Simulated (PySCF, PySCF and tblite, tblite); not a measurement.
# C8H10O: conformers and averaged spectra, part 3 of 3

PySCF and tblite. Atoms count from 0.

### Step 13. Single-point energy, conformer 3: PBE/6-31+G*

Job settings and geometry (Å):

```
{"job": {"xc": "PBE", "basis": "6-31+G*", "kind": "sp"}, "charge": 0, "multiplicity": 1}
C      3.363021    -0.023920    -0.105502
C      2.202419    -0.243135    -0.296719
C      0.785352    -0.482795    -0.501457
C      0.087085     0.795709    -1.032508
C     -1.010068     1.317938    -0.096717
C     -1.967211     0.193194     0.229209
O     -2.071229    -0.212807     1.564070
C     -1.335654    -1.041349     0.708008
C      0.171026    -0.997271     0.819173
H      4.383411     0.160574     0.052398
H      0.683685    -1.276734    -1.250730
H     -0.362716     0.578811    -2.003319
H      0.829555     1.581384    -1.181482
H     -1.535523     2.145385    -0.574204
H     -0.569173     1.686010     0.830570
H     -2.889971     0.140382    -0.340797
H     -1.793752    -2.001990     0.492278
H      0.445250    -0.325658     1.634322
H      0.574689    -1.984479     1.045942
```

The program printed:

```text
coarse grid: 15976 points
cycle   1  E = -385.4457356334  dE =  1.241e+00  |g| = 7.459e-01  |ddm| = 1.506e+01
cycle   2  E = -385.1403457273  dE =  3.054e-01  |g| = 1.397e+00  |ddm| = 1.713e+01
cycle   3  E = -385.5688595169  dE = -4.285e-01  |g| = 2.924e-01  |ddm| = 1.569e+01
cycle   4  E = -385.5861202305  dE = -1.726e-02  |g| = 7.147e-02  |ddm| = 1.769e+00
cycle   5  E = -385.5871343646  dE = -1.014e-03  |g| = 2.619e-02  |ddm| = 7.308e-01
cycle   6  E = -385.5872673107  dE = -1.329e-04  |g| = 1.211e-02  |ddm| = 3.567e-01
cycle   7  E = -385.5872961120  dE = -2.880e-05  |g| = 6.264e-03  |ddm| = 9.435e-02
cycle   8  E = -385.5873061728  dE = -1.006e-05  |g| = 9.578e-04  |ddm| = 6.168e-02
cycle   9  E = -385.5873064263  dE = -2.535e-07  |g| = 1.761e-04  |ddm| = 1.478e-02
final grid: 154592 points
cycle  10  E = -385.4871558169  dE = -3.819e-05  |g| = 1.897e-02  |ddm| = 1.328e+00
cycle  11  E = -385.4869115984  dE =  2.442e-04  |g| = 3.896e-02  |ddm| = 2.736e-01
cycle  12  E = -385.4872298698  dE = -3.183e-04  |g| = 6.613e-03  |ddm| = 1.689e-01
cycle  13  E = -385.4872394023  dE = -9.532e-06  |g| = 1.937e-03  |ddm| = 3.443e-02
cycle  14  E = -385.4872402345  dE = -8.322e-07  |g| = 6.972e-04  |ddm| = 1.244e-02
cycle  15  E = -385.4872403542  dE = -1.197e-07  |g| = 9.771e-05  |ddm| = 8.660e-03
cycle  16  E = -385.4872403565  dE = -2.242e-09  |g| = 3.052e-05  |ddm| = 1.059e-03
cycle  17  E = -385.4872403567  dE = -2.664e-10  |g| = 3.616e-06  |ddm| = 1.602e-04
converged SCF energy = -385.4872403567
```

Run time: 1.9 min. Hardware: 1 thread of AMD EPYC, shared host; peak memory 0.49 GiB.

Key values: HOMO -6.09 eV, LUMO -0.48 eV; dipole 1.73 D.

### Step 14. The ensemble: properties at KT3/def2-SVP

Job settings and geometry (Å):

```
{"job": {"study": "conf", "smiles": "C#C[C@@H]1CC[C@@H]2O[C@@H]2C1", "search": {"seed": 3257, "n_embed": 60, "ff_keep": 14, "window": 5.0, "nmax": 10, "temps": [220, 273.15, 298.15, 400, 600], "t_ref": 298.15, "order": 0.001, "w0": 50.0}, "level": {"nmr": {"xc": "KT3", "basis": "def2-SVP"}, "sp": {"xc": "PBE", "basis": "6-31+G*"}, "change": "KT3/def2-SVP; energies PBE/6-31+G*", "top": 4}, "kind": "conf"}, "charge": 0, "multiplicity": 1}
C      3.424749    -0.168056    -0.488792
C      2.286606    -0.123674    -0.122482
C      0.899363    -0.067997     0.299169
C      0.067491    -1.147438    -0.403843
C     -1.313182    -1.234581     0.241002
C     -1.978395     0.122054     0.297374
O     -1.998036     0.900066    -0.865254
C     -1.189948     1.354239     0.188524
C      0.312538     1.318403    -0.010282
H      4.425213    -0.208602    -0.801194
H      0.860122    -0.242868     1.382328
H      0.568919    -2.114349    -0.334826
H     -0.035520    -0.889183    -1.459276
H     -1.227945    -1.612229     1.263578
H     -1.948108    -1.922389    -0.321918
H     -2.903754     0.152316     0.871890
H     -1.571809     2.248126     0.678570
H      0.532056     1.575218    -1.049696
H      0.779837     2.070195     0.627664
```

The program printed:

```text
conformer  sym    E(xTB)   E(DFT)   G(298.15 K)  weight  dipole/D
    1     C1      0.000    0.000    0.000   0.9912    1.670
    2     C1      1.174    2.656    2.800   0.0088    2.237
    3     C1      3.178    6.881    6.949   0.0000    1.727

mean shielding (ppm) by class
class atoms           220 K   273.15 K   298.15 K      400 K      600 K
  0 C  0            134.056    134.045    134.037    133.986    133.847
  1 C  1            117.334    117.345    117.353    117.404     117.54
  2 C  2             166.29    166.299    166.307    166.351     166.48
  3 C  3            164.659    164.661    164.662    164.669    164.689
  4 C  4             164.31    164.333     164.35    164.453    164.742
  5 C  5            144.604    144.609    144.612    144.632    144.693
  6 O  6            296.326    296.295    296.273    296.132    295.713
  7 C  7            146.341    146.337    146.335    146.321    146.283
  8 C  8            159.083    159.089    159.093     159.12    159.193
  9 H  9             30.603     30.603     30.602       30.6     30.594
 10 H  10            29.848     29.845     29.844     29.832     29.801
 11 H  11            30.413     30.414     30.415     30.421     30.435
 12 H  12             30.35      30.35      30.35     30.351     30.351
 13 H  13            30.328     30.327     30.327     30.325      30.32
 14 H  14            29.802     29.801       29.8     29.793     29.775
 15 H  15            29.233     29.233     29.233     29.232     29.228
 16 H  16            29.224     29.224     29.224     29.224     29.223
 17 H  17            30.124     30.122     30.121     30.112     30.088
 18 H  18            29.787     29.788      29.79     29.797     29.818
```

Wall time 11 min (1 thread of AMD EPYC, shared host). This counts the runs that the step sums up.

Against the first level, at 298 K (shifts, ppm; largest changes first):

```csv
atoms,CAM-B3LYP/6-31G*,KT3/def2-SVP,change
O6,14.2,41.3,+27.2
C0,65.6,59.4,-6.2
C1,79.6,76.1,-3.5
C2,24.8,27.2,+2.3
C5,46.8,48.9,+2.1
C7,45.2,47.1,+1.9
C3,27.0,28.8,+1.8
C4,27.5,29.1,+1.7
C8,33.2,34.4,+1.2
H12,1.82,1.49,-0.33
```

Weights: from CAM-B3LYP/6-31G* energies 1: 98 %, 2: 2 %, 3: 0 %; from PBE/6-31+G* energies 1: 99 %, 2: 1 %, 3: 0 % (with a dispersion term where the level has one and the same thermal terms, so they don't follow from the SCF energies alone). Times: 4.2 min and 11 min.

### Step 15. Summary of results

The summary covers parts 1 to 3.

```
                              quantity                                                           value
                            conformers             3; the first in weight is no. 1 (C1), 98 % at 298 K
               root-mean-square dipole                                                          1.71 D
averaged 13C shifts (CAM-B3LYP/6-31G*)              79.6, 65.6, 46.8, 45.2, 33.2, 27.5, 27.0, 24.8 ppm
 averaged 1H shifts (CAM-B3LYP/6-31G*)  2.88, 2.88, 2.17, 2.15, 2.11, 2.04, 1.82, 1.62, 1.58, 1.20 ppm
```

**Reading.** At 298 K conformer 1 holds 98 % of the ensemble (99 % at 220 K, 89 % at 600 K). Going from CAM-B3LYP/6-31G* to KT3/def2-SVP moves O6 most, by 27.2 ppm; the energies behind both averages, dispersion terms included where typed, rank the same conformer first.
